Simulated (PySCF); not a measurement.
# C₃H₅F₃S₂: a tour of settings, part 2 of 2

PySCF 2.14.0. Atoms count from 0. Earlier steps stand in the parts before.

**4. Shielding tensors: LC-wPBE/Sadlej pVTZ**

The job: settings as JSON, then the geometry in Å.

```
{"job": {"kind": "nmr", "xc": "LC-wPBE", "basis": "Sadlej pVTZ", "pop": false}, "charge": 0, "multiplicity": 1}
C      2.216391     0.646660    -0.288831
S      0.834949     0.749841     0.879938
C      0.057623    -0.839571     0.525097
S     -0.724249    -0.968581    -1.133632
C     -2.187110     0.081978    -0.839879
F     -3.063629    -0.092807    -1.822593
F     -1.887479     1.377542    -0.792175
F     -2.795137    -0.224596     0.307609
H      1.822497     0.474383    -1.286694
H      2.730654     1.600703    -0.249586
H      2.887534    -0.154792     0.007072
H     -0.701591    -1.021036     1.281179
H      0.805158    -1.629236     0.533520
```

With the program's defaults for keys left out, this is: GIAO LC-wPBE/Sadlej pVTZ NMR shielding, non-relativistic, gas phase.

The program printed:

```text
coarse grid: 12864 points
cycle   1  E = -1212.6590605042  dE =  1.345e+00  |g| = 1.046e+00  |ddm| = 1.039e+01
cycle   2  E = -1212.6687820053  dE = -9.722e-03  |g| = 1.153e+00  |ddm| = 2.524e+00
cycle   3  E = -1212.8850082979  dE = -2.162e-01  |g| = 6.602e-02  |ddm| = 1.471e+00
cycle   4  E = -1212.8860671136  dE = -1.059e-03  |g| = 3.275e-02  |ddm| = 2.625e-01
cycle   5  E = -1212.8863474584  dE = -2.803e-04  |g| = 8.431e-03  |ddm| = 6.745e-02
cycle   6  E = -1212.8863710930  dE = -2.363e-05  |g| = 2.559e-03  |ddm| = 3.986e-02
cycle   7  E = -1212.8863717288  dE = -6.359e-07  |g| = 1.065e-03  |ddm| = 8.282e-03
final grid: 118792 points
cycle   8  E = -1212.9106004790  dE = -9.623e-05  |g| = 1.194e-02  |ddm| = 1.355e-01
cycle   9  E = -1212.9106048501  dE = -4.371e-06  |g| = 9.999e-03  |ddm| = 3.725e-02
cycle  10  E = -1212.9106202960  dE = -1.545e-05  |g| = 1.155e-03  |ddm| = 1.476e-02
cycle  11  E = -1212.9106205373  dE = -2.413e-07  |g| = 2.954e-04  |ddm| = 1.744e-03
cycle  12  E = -1212.9106205631  dE = -2.577e-08  |g| = 1.100e-04  |ddm| = 1.037e-03
cycle  13  E = -1212.9106205677  dE = -4.679e-09  |g| = 2.821e-05  |ddm| = 3.885e-04
cycle  14  E = -1212.9106205705  dE = -2.732e-09  |g| = 1.055e-05  |ddm| = 1.275e-04
cycle  15  E = -1212.9106205683  dE =  2.140e-09  |g| = 3.569e-06  |ddm| = 4.260e-05
cycle  16  E = -1212.9106205683  dE = -5.457e-12  |g| = 1.302e-06  |ddm| = 1.468e-05
converged SCF energy = -1212.9106205683

GIAO shielding tensors (ppm)
atom      isotropic    diamagn.    paramagn.     s11        s22        s33       span
  0 C      186.730     107.933      78.797    167.108    182.911    210.172     43.064
  1 S      541.670    1047.631    -505.961    395.306    488.526    741.178    345.872
  2 C      154.598     102.449      52.149    129.292    163.185    171.318     42.026
  3 S      388.414    1052.027    -663.612    134.528    367.993    662.722    528.194
  4 C       53.087     271.831    -218.744     39.729     57.563     61.967     22.238
  5 F      246.233     450.086    -203.853    169.514    234.160    335.026    165.513
  6 F      233.059     453.388    -220.330    166.099    216.188    316.889    150.789
  7 F      246.737     453.875    -207.139    165.481    240.548    334.181    168.699
  8 H       29.308      10.244      19.064     23.293     29.617     35.014     11.721
  9 H       30.128      20.010      10.118     25.058     26.860     38.465     13.407
 10 H       30.074      20.946       9.128     24.893     27.260     38.067     13.174
 11 H       27.723      22.224       5.499     21.690     27.969     33.511     11.820
 12 H       28.599      21.922       6.677     21.860     28.311     35.627     13.768
```

Wall time 2.5 min (1 thread of Arm Neoverse N1, shared host); peak memory 1.1 GiB.

This run: σ C4 53.1, C2 154.6, C0 186.7, S3 388, H11 28.16, H8 29.84 ppm (means over like atoms).

**5. NMR shieldings: PBE0/6-31G in dimethylsulfoxide**

Settings changed since step 4:

```diff
@@ -1,2 +1,2 @@
-{"job": {"kind": "nmr", "xc": "LC-wPBE", "basis": "Sadlej pVTZ", "pop": false}, "charge": 0, "multiplicity": 1}
+{"job": {"kind": "nmr", "xc": "PBE0", "basis": "6-31G", "solvent": "dimethylsulfoxide", "pop": false, "scf": {"guess": "vsap"}}, "charge": 0, "multiplicity": 1}
 C      2.216391     0.646660    -0.288831
```

Level: GIAO PBE0/6-31G NMR shielding, non-relativistic, IEF-PCM dimethylsulfoxide.

The program printed:

```text
final grid: 118792 points
cycle   1  E = -1211.2991522233  dE =  7.248e-02  |g| = 1.793e+00  |ddm| = 4.159e+00
cycle   2  E = -1210.5751691102  dE =  7.240e-01  |g| = 2.612e+00  |ddm| = 4.073e+00
cycle   3  E = -1212.3233295803  dE = -1.748e+00  |g| = 1.958e-01  |ddm| = 2.366e+00
cycle   4  E = -1212.3281965035  dE = -4.867e-03  |g| = 1.416e-01  |ddm| = 3.180e-01
cycle   5  E = -1212.3326961145  dE = -4.500e-03  |g| = 2.055e-02  |ddm| = 1.366e-01
cycle   6  E = -1212.3328015367  dE = -1.054e-04  |g| = 3.190e-03  |ddm| = 2.624e-02
cycle   7  E = -1212.3328029538  dE = -1.417e-06  |g| = 1.803e-03  |ddm| = 5.119e-03
cycle   8  E = -1212.3328036867  dE = -7.329e-07  |g| = 2.023e-04  |ddm| = 1.983e-03
cycle   9  E = -1212.3328036965  dE = -9.833e-09  |g| = 9.129e-05  |ddm| = 4.504e-04
cycle  10  E = -1212.3328036991  dE = -2.595e-09  |g| = 1.493e-05  |ddm| = 1.650e-04
cycle  11  E = -1212.3328036992  dE = -6.230e-11  |g| = 5.713e-06  |ddm| = 3.102e-05
converged SCF energy = -1212.3328036992

GIAO shielding tensors (ppm)
atom      isotropic    diamagn.    paramagn.     s11        s22        s33       span
  0 C      183.603     254.858     -71.255    164.771    179.639    206.399     41.628
  1 S      595.242    1055.006    -459.764    479.063    539.819    766.846    287.783
  2 C      154.373     257.156    -102.783    117.296    166.661    179.162     61.866
  3 S      436.796    1053.317    -616.522    234.035    395.418    680.934    446.899
  4 C       59.344     251.458    -192.115     43.676     61.101     73.254     29.578
  5 F      241.222     471.247    -230.025    164.061    224.817    334.788    170.727
  6 F      229.948     477.308    -247.361    157.450    211.388    321.005    163.555
  7 F      239.916     476.617    -236.700    152.228    233.676    333.845    181.618
  8 H       30.509      29.634       0.875     24.466     31.179     35.882     11.416
  9 H       30.920      30.072       0.848     25.638     27.454     39.667     14.029
 10 H       30.761      30.121       0.640     25.554     27.835     38.894     13.340
 11 H       28.287      30.447      -2.160     21.772     28.478     34.611     12.839
 12 H       28.937      30.792      -1.855     21.887     28.422     36.501     14.614
```

Wall time 15 s (1 thread of Arm Neoverse N1, shared host); peak memory 0.75 GiB.

This run: σ C4 59.3, C2 154.4, C0 183.6, S3 437, H11 28.61, H8 30.73 ppm (means over like atoms).

**6. NMR shieldings: PBE0/pcseg-1 in chloroform**

Settings changed since step 5:

```diff
@@ -1,2 +1,2 @@
-{"job": {"kind": "nmr", "xc": "PBE0", "basis": "6-31G", "solvent": "dimethylsulfoxide", "pop": false, "scf": {"guess": "vsap"}}, "charge": 0, "multiplicity": 1}
+{"job": {"kind": "nmr", "xc": "PBE0", "basis": "pcseg-1", "solvent": "chloroform", "pop": true}, "charge": 0, "multiplicity": 1}
 C      2.216391     0.646660    -0.288831
```

Level: GIAO PBE0/pcseg-1 NMR shielding, non-relativistic, IEF-PCM chloroform.

The program printed:

```text
coarse grid: 12864 points
cycle   1  E = -1212.2168468101  dE =  1.089e+00  |g| = 8.193e-01  |ddm| = 3.748e+00
cycle   2  E = -1212.0791637239  dE =  1.377e-01  |g| = 1.243e+00  |ddm| = 1.308e+00
cycle   3  E = -1212.3474643678  dE = -2.683e-01  |g| = 4.229e-02  |ddm| = 7.719e-01
cycle   4  E = -1212.3477766881  dE = -3.123e-04  |g| = 2.273e-02  |ddm| = 7.201e-02
cycle   5  E = -1212.3478832797  dE = -1.066e-04  |g| = 6.620e-03  |ddm| = 2.820e-02
cycle   6  E = -1212.3478938517  dE = -1.057e-05  |g| = 1.393e-03  |ddm| = 7.161e-03
cycle   7  E = -1212.3478943250  dE = -4.733e-07  |g| = 4.067e-04  |ddm| = 1.802e-03
final grid: 118792 points
cycle   8  E = -1212.4194718927  dE = -2.489e-05  |g| = 8.772e-03  |ddm| = 2.528e-02
cycle   9  E = -1212.4194600059  dE =  1.189e-05  |g| = 1.135e-02  |ddm| = 1.843e-02
cycle  10  E = -1212.4194908964  dE = -3.089e-05  |g| = 6.469e-04  |ddm| = 1.010e-02
cycle  11  E = -1212.4194909953  dE = -9.893e-08  |g| = 1.909e-04  |ddm| = 8.874e-04
cycle  12  E = -1212.4194910034  dE = -8.105e-09  |g| = 5.013e-05  |ddm| = 2.060e-04
cycle  13  E = -1212.4194910040  dE = -5.948e-10  |g| = 1.428e-05  |ddm| = 6.148e-05
converged SCF energy = -1212.4194910040

GIAO shielding tensors (ppm)
atom      isotropic    diamagn.    paramagn.     s11        s22        s33       span
  0 C      177.743     252.222     -74.479    158.952    174.521    199.758     40.806
  1 S      521.785    1057.700    -535.915    388.880    454.240    722.235    333.355
  2 C      145.760     253.598    -107.838    110.344    157.434    169.501     59.157
  3 S      375.260    1056.098    -680.838    144.201    332.404    649.175    504.975
  4 C       51.488     245.466    -193.978     35.950     53.718     64.795     28.844
  5 F      244.167     468.944    -224.778    167.728    228.081    336.691    168.963
  6 F      230.752     476.414    -245.663    162.355    210.075    319.825    157.470
  7 F      243.819     474.859    -231.040    159.170    236.552    335.734    176.564
  8 H       29.142      30.457      -1.315     23.381     29.650     34.396     11.015
  9 H       29.637      28.951       0.687     24.570     26.254     38.088     13.518
 10 H       29.616      29.534       0.082     24.355     26.820     37.672     13.317
 11 H       27.131      30.593      -3.462     20.813     27.657     32.922     12.109
 12 H       27.900      30.530      -2.630     20.899     27.671     35.130     14.231
```

Wall time 27 s (1 thread of Arm Neoverse N1, shared host); peak memory 0.8 GiB.

This run: σ C4 51.5, C2 145.8, C0 177.7, S3 375, H11 27.52, H8 29.47 ppm (means over like atoms).

**7. Run by run: NMR shifts**

Isotropic shieldings (ppm) of some atoms, chosen among heavy atoms and hydrogens apart, means over like atoms, with basis size and wall time:

| run | C4 | C2 | C0 | H11 | H8 | S3 | S1 | functions | time |
| --- | --- | --- | --- | --- | --- | --- | --- | --- | --- |
| CAM-B3LYP/pcSseg-1 | 41.5 | 135.3 | 166.0 | 27.86 | 29.57 | 350 | 495 | 175 | 42 s |
| LC-wPBE/Sadlej pVTZ | 53.1 | 154.6 | 186.7 | 28.16 | 29.84 | 388 | 542 | 253 | 2.5 min |
| PBE0/6-31G in dimethylsulfoxide | 59.3 | 154.4 | 183.6 | 28.61 | 30.73 | 437 | 595 | 90 | 15 s |
| PBE0/pcseg-1 in chloroform | 51.5 | 145.8 | 177.7 | 27.52 | 29.47 | 375 | 522 | 145 | 27 s |

**8. Summary of results**

This closing draws on all 2 parts.

| quantity | value |
| --- | --- |
| largest coupling of the table (PW91/pcSseg-0) | 1J(C,F) C4–F5, -617.6 Hz |
| 13C shifts against TMS (CAM-B3LYP/pcSseg-1) | 143.6, 49.8, 19.1 ppm |
| 1H shifts against TMS (CAM-B3LYP/pcSseg-1, means over atoms taken as alike) | 3.92, 2.20 ppm |
| 19F shifts against CFCl3 (CAM-B3LYP/pcSseg-1, means over atoms taken as alike) | -46.7 ppm |
| shieldings of S (CAM-B3LYP/pcSseg-1) | S3 350.0, S1 495.3 ppm |
| range of the shielding of S1 | 495 to 595 ppm |

In words: Single values in the summary come from the first run of each kind that ended normally (PW91/pcSseg-0; CAM-B3LYP/pcSseg-1), which need not be the best level. Of the pairs tabulated at PW91/pcSseg-0, C4–F5 (mean over like pairs) couples most strongly (-617.6 Hz; Fermi contact -579.9 Hz). Couplings across rotatable bonds belong to this one conformer; where others are populated, the observed values are averages. Density functionals describe couplings to fluorine poorly, F–F couplings above all, so those rows are rough. At CAM-B3LYP/pcSseg-1: The widest tensor belongs to S3: span 536 ppm, with a paramagnetic part of -706 ppm. Across the 4 runs the shielding of S1 moves most, between 495 (CAM-B3LYP/pcSseg-1) and 595 ppm (PBE0/6-31G in dimethylsulfoxide). Couplings from bases without tight functions are rough.
